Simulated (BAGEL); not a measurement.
**doublet [SiH4O4]+: levels of theory compared**

We compute a comparison of 4 runs (UHF/3-21G, ROHF/6-31G*, ROHF/def2-SVP, UHF/def2-SVP) of doublet [SiH4O4]+. 

The calculation is run with BAGEL 1.2.2.

## (1) Starting point

The species is [SiH4O4]+ (9 atoms), meant as a doublet with charge +1. SMILES of the parent species: `O[Si](O)(O)O`. The shape is that of a PBE0-D4/def2-TZVP optimisation. This is one conformer, not always the lowest. That shape belongs to the parent species and isn't relaxed for this state.

Bond lengths: O1–Si2 1.631 Å, Si2–O3 1.631 Å, Si2–O4 1.631 Å, Si2–O5 1.631 Å, O1–H6 0.958 Å, O3–H7 0.958 Å, O4–H8 0.958 Å, O5–H9 0.958 Å. Angles: O1–Si2–O3 106.4°, O1–Si2–O4 115.8°, O1–Si2–O5 106.4°, O3–Si2–O4 106.4°, O3–Si2–O5 115.8°, O4–Si2–O5 106.4°, Si2–O1–H6 116.6°, Si2–O3–H7 116.6°, Si2–O4–H8 116.6°, Si2–O5–H9 116.6°.

## (2) A single-point energy at UHF/3-21G (density fitting with cc-pvqz-jkfit) (run 1)

Contents of input.json:

```json
{ "bagel": [

{
  "title": "molecule",
  "basis": "3-21g",
  "df_basis": "cc-pvqz-jkfit",
  "angstrom": true,
  "geometry": [
    { "atom": "O", "xyz": [      -0.969050,       0.776350,      -1.057560 ] },
    { "atom": "Si", "xyz": [       0.000010,       0.000030,      -0.000040 ] },
    { "atom": "O", "xyz": [       1.527610,       0.433680,      -0.372150 ] },
    { "atom": "O", "xyz": [      -0.043140,      -1.629280,      -0.059900 ] },
    { "atom": "O", "xyz": [      -0.515400,       0.419370,       1.489460 ] },
    { "atom": "H", "xyz": [      -0.639460,       0.869750,      -1.952330 ] },
    { "atom": "H", "xyz": [       2.226280,      -0.135170,      -0.046190 ] },
    { "atom": "H", "xyz": [      -0.768040,      -2.056130,       0.398680 ] },
    { "atom": "H", "xyz": [      -0.818790,       1.321420,       1.600040 ] }
  ]
},

{
  "title": "uhf",
  "charge": 1,
  "nopen": 1
},

{
  "title": "print",
  "file": "orbitals.molden",
  "orbitals": true
}

]}
```

Command:

```bash
$ BAGEL_NUM_THREADS=1 BAGEL input.json > input.out
```

Output:

```text
* using 1 threads per process

  ===============================================================
  ===============================================================

  *** Geometry ***

  { "atom" : "O", "xyz" : [     -1.831239,      1.467089,     -1.998499 ] },
  { "atom" : "Si", "xyz" : [      0.000019,      0.000057,     -0.000076 ] },
  { "atom" : "O", "xyz" : [      2.886765,      0.819536,     -0.703262 ] },
  { "atom" : "O", "xyz" : [     -0.081523,     -3.078893,     -0.113195 ] },
  { "atom" : "O", "xyz" : [     -0.973965,      0.792494,      2.814671 ] },
  { "atom" : "H", "xyz" : [     -1.208404,      1.643589,     -3.689369 ] },
  { "atom" : "H", "xyz" : [      4.207059,     -0.255434,     -0.087286 ] },
  { "atom" : "H", "xyz" : [     -1.451385,     -3.885523,      0.753396 ] },
  { "atom" : "H", "xyz" : [     -1.547289,      2.497122,      3.023637 ] },

  Number of auxiliary basis functions:      776

  Since a DF basis is specified, we compute 2- and 3-index integrals:
    o Being stored without compression. Storage requirement is 0.020 GB

  Number of basis functions:       57
  Number of electrons      :       50

    * METHOD: MOLECULE                             0.71

  *** Open-shell HF ***

  === Nuclear Repulsion ===
   269.9772670059

      * DIIS with orbital gradients will be used.

  === UHF iteration (3-21g) ===
      0       -587.08413219          0.05129118           0.22
      1       -587.23093014          0.02580035           0.22
      2       -587.26252266          0.01498640           0.23
      3       -587.27695794          0.00251863           0.22
      4       -587.28394137          0.00301590           0.23
      5       -587.28672345          0.00260913           0.18
[... 37 lines of this table left out ...]
     43       -587.29563554          0.00000001           0.16
     44       -587.29563554          0.00000001           0.15
    * SCF iteration converged.

    * S^2 (UHF) is 0.8152

    * Permanent dipole moment:
           (    0.669608,     0.564554,     0.739016) a.u.

    * METHOD: UHF                                  8.50

    * METHOD: PRINT                                0.01

  ===============================================================
```

It took 11 s on 1 thread of Intel Xeon 6975P-C (Granite Rapids), shared host; peak memory 0.12 GiB.

## (3) The energy at ROHF/6-31G(d) (density fitting with cc-pvqz-jkfit, spherical functions) (run 2)

Contents of input.json:

```json
{ "bagel" : [

{
  "title" : "molecule",
  "basis" : "6-31gs.json",
  "df_basis" : "cc-pvqz-jkfit",
  "angstrom" : true,
  "geometry" : [
    { "atom" : "O", "xyz" : [   -0.969050,    0.776350,   -1.057560 ] },
    { "atom" : "Si", "xyz" : [    0.000010,    0.000030,   -0.000040 ] },
    { "atom" : "O", "xyz" : [    1.527610,    0.433680,   -0.372150 ] },
    { "atom" : "O", "xyz" : [   -0.043140,   -1.629280,   -0.059900 ] },
    { "atom" : "O", "xyz" : [   -0.515400,    0.419370,    1.489460 ] },
    { "atom" : "H", "xyz" : [   -0.639460,    0.869750,   -1.952330 ] },
    { "atom" : "H", "xyz" : [    2.226280,   -0.135170,   -0.046190 ] },
    { "atom" : "H", "xyz" : [   -0.768040,   -2.056130,    0.398680 ] },
    { "atom" : "H", "xyz" : [   -0.818790,    1.321420,    1.600040 ] }
  ]
},
{ "title" : "rohf", "charge" : 1, "nopen" : 1 },
{ "title" : "print", "file" : "orbitals.molden", "orbitals" : true }

]}
```

The basis set 6-31G* is read from a file made from the Basis Set Exchange's data (not shown).

Command:

```bash
$ BAGEL_NUM_THREADS=1 BAGEL input.json > input.out
```

Output:

```text
* using 1 threads per process

  ===============================================================
  ===============================================================

  *** Geometry ***

  { "atom" : "O", "xyz" : [     -1.831239,      1.467089,     -1.998499 ] },
  { "atom" : "Si", "xyz" : [      0.000019,      0.000057,     -0.000076 ] },
  { "atom" : "O", "xyz" : [      2.886765,      0.819536,     -0.703262 ] },
  { "atom" : "O", "xyz" : [     -0.081523,     -3.078893,     -0.113195 ] },
  { "atom" : "O", "xyz" : [     -0.973965,      0.792494,      2.814671 ] },
  { "atom" : "H", "xyz" : [     -1.208404,      1.643589,     -3.689369 ] },
  { "atom" : "H", "xyz" : [      4.207059,     -0.255434,     -0.087286 ] },
  { "atom" : "H", "xyz" : [     -1.451385,     -3.885523,      0.753396 ] },
  { "atom" : "H", "xyz" : [     -1.547289,      2.497122,      3.023637 ] },

  Number of auxiliary basis functions:      776

  Since a DF basis is specified, we compute 2- and 3-index integrals:
    o Being stored without compression. Storage requirement is 0.042 GB

  Number of basis functions:       82
  Number of electrons      :       50

    * METHOD: MOLECULE                             0.87

  *** Open-shell HF ***

  === Nuclear Repulsion ===
   269.9772670059

      * DIIS with orbital gradients will be used.

  === ROHF iteration (6-31gs.json) ===
      0       -590.13604476          0.04750151           0.30
      1       -590.34589221          0.02571114           0.30
      2       -590.39781683          0.01529826           0.32
      3       -590.42736777          0.00155762           0.28
      4       -590.43148659          0.00217132           0.28
      5       -590.43337114          0.00187674           0.28
[... 39 lines of this table left out ...]
     45       -590.44201802          0.00000001           0.28
     46       -590.44201802          0.00000001           0.30
    * SCF iteration converged.

    * S^2 (ROHF) is 0.7500

    * Permanent dipole moment:
           (    0.649584,     0.547602,     0.716932) a.u.

    * METHOD: ROHF                                13.78

    * METHOD: PRINT                                0.02

  ===============================================================
```

Run time: 17 s. Hardware: 1 thread of Intel Xeon 6975P-C (Granite Rapids), shared host; peak memory 0.17 GiB.

Run 3 isn't shown in full; the table further down has it.

## (4) The energy at UHF/def2-SVP (density fitting with cc-pvqz-jkfit) (run 4)

Contents of calc.json:

```json
{ "bagel": [

{
  "title": "molecule",
  "basis": "svp",
  "df_basis": "cc-pvqz-jkfit",
  "angstrom": true,
  "geometry": [
    { "atom": "O", "xyz": [   -0.969050,    0.776350,   -1.057560 ] },
    { "atom": "Si", "xyz": [    0.000010,    0.000030,   -0.000040 ] },
    { "atom": "O", "xyz": [    1.527610,    0.433680,   -0.372150 ] },
    { "atom": "O", "xyz": [   -0.043140,   -1.629280,   -0.059900 ] },
    { "atom": "O", "xyz": [   -0.515400,    0.419370,    1.489460 ] },
    { "atom": "H", "xyz": [   -0.639460,    0.869750,   -1.952330 ] },
    { "atom": "H", "xyz": [    2.226280,   -0.135170,   -0.046190 ] },
    { "atom": "H", "xyz": [   -0.768040,   -2.056130,    0.398680 ] },
    { "atom": "H", "xyz": [   -0.818790,    1.321420,    1.600040 ] }
  ]
},
{
  "title": "uhf",
  "charge": 1,
  "nopen": 1
},
{
  "title": "print",
  "file": "orbitals.molden",
  "orbitals": true
}

]}
```

Command:

```bash
$ BAGEL_NUM_THREADS=1 BAGEL calc.json > calc.out
```

Output:

```text
* using 1 threads per process

  ===============================================================
  ===============================================================

  *** Geometry ***

  { "atom" : "O", "xyz" : [     -1.831239,      1.467089,     -1.998499 ] },
  { "atom" : "Si", "xyz" : [      0.000019,      0.000057,     -0.000076 ] },
  { "atom" : "O", "xyz" : [      2.886765,      0.819536,     -0.703262 ] },
  { "atom" : "O", "xyz" : [     -0.081523,     -3.078893,     -0.113195 ] },
  { "atom" : "O", "xyz" : [     -0.973965,      0.792494,      2.814671 ] },
  { "atom" : "H", "xyz" : [     -1.208404,      1.643589,     -3.689369 ] },
  { "atom" : "H", "xyz" : [      4.207059,     -0.255434,     -0.087286 ] },
  { "atom" : "H", "xyz" : [     -1.451385,     -3.885523,      0.753396 ] },
  { "atom" : "H", "xyz" : [     -1.547289,      2.497122,      3.023637 ] },

  Number of auxiliary basis functions:      776

  Since a DF basis is specified, we compute 2- and 3-index integrals:
    o Being stored without compression. Storage requirement is 0.055 GB

  Number of basis functions:       94
  Number of electrons      :       50

    * METHOD: MOLECULE                             0.98

  *** Open-shell HF ***

  === Nuclear Repulsion ===
   269.9772670059

      * DIIS with orbital gradients will be used.

  === UHF iteration (svp) ===
      0       -589.85630327          0.03980193           0.26
      1       -590.06146938          0.02253268           0.26
      2       -590.11636858          0.01324815           0.28
      3       -590.14422379          0.00159374           0.37
      4       -590.15081703          0.00209387           0.35
      5       -590.15288793          0.00191915           0.36
[... 33 lines of this table left out ...]
     39       -590.16533317          0.00000001           0.37
     40       -590.16533317          0.00000000           0.37
    * SCF iteration converged.

    * S^2 (UHF) is 0.8276

    * Permanent dipole moment:
           (    0.653451,     0.550834,     0.721235) a.u.

    * METHOD: UHF                                 14.08

    * METHOD: PRINT                                0.02

  ===============================================================
```

Wall time 17 s (1 thread of Intel Xeon 6975P-C (Granite Rapids), shared host); peak memory 0.19 GiB.

## (5) Overview of the runs

```
run                                                                  level  energy (Eh)   ⟨S²⟩  wall time
  1                         UHF/3-21G (density fitting with cc-pvqz-jkfit)  -587.295636  0.815       11 s
  2  ROHF/6-31G* (density fitting with cc-pvqz-jkfit, spherical functions)  -590.442018  0.750       17 s
  3                     ROHF/def2-SVP (density fitting with cc-pvqz-jkfit)  -590.144856  0.750       18 s
  4                      UHF/def2-SVP (density fitting with cc-pvqz-jkfit)  -590.165333  0.828       17 s
```

## (6) Outcome

```
           quantity          value
run 4: total energy  -590.16533 Eh
        run 4: ⟨S²⟩          0.828
```

Over the runs the total energy spans 85.617 eV. All runs together took 63 s, the longest 18 s.
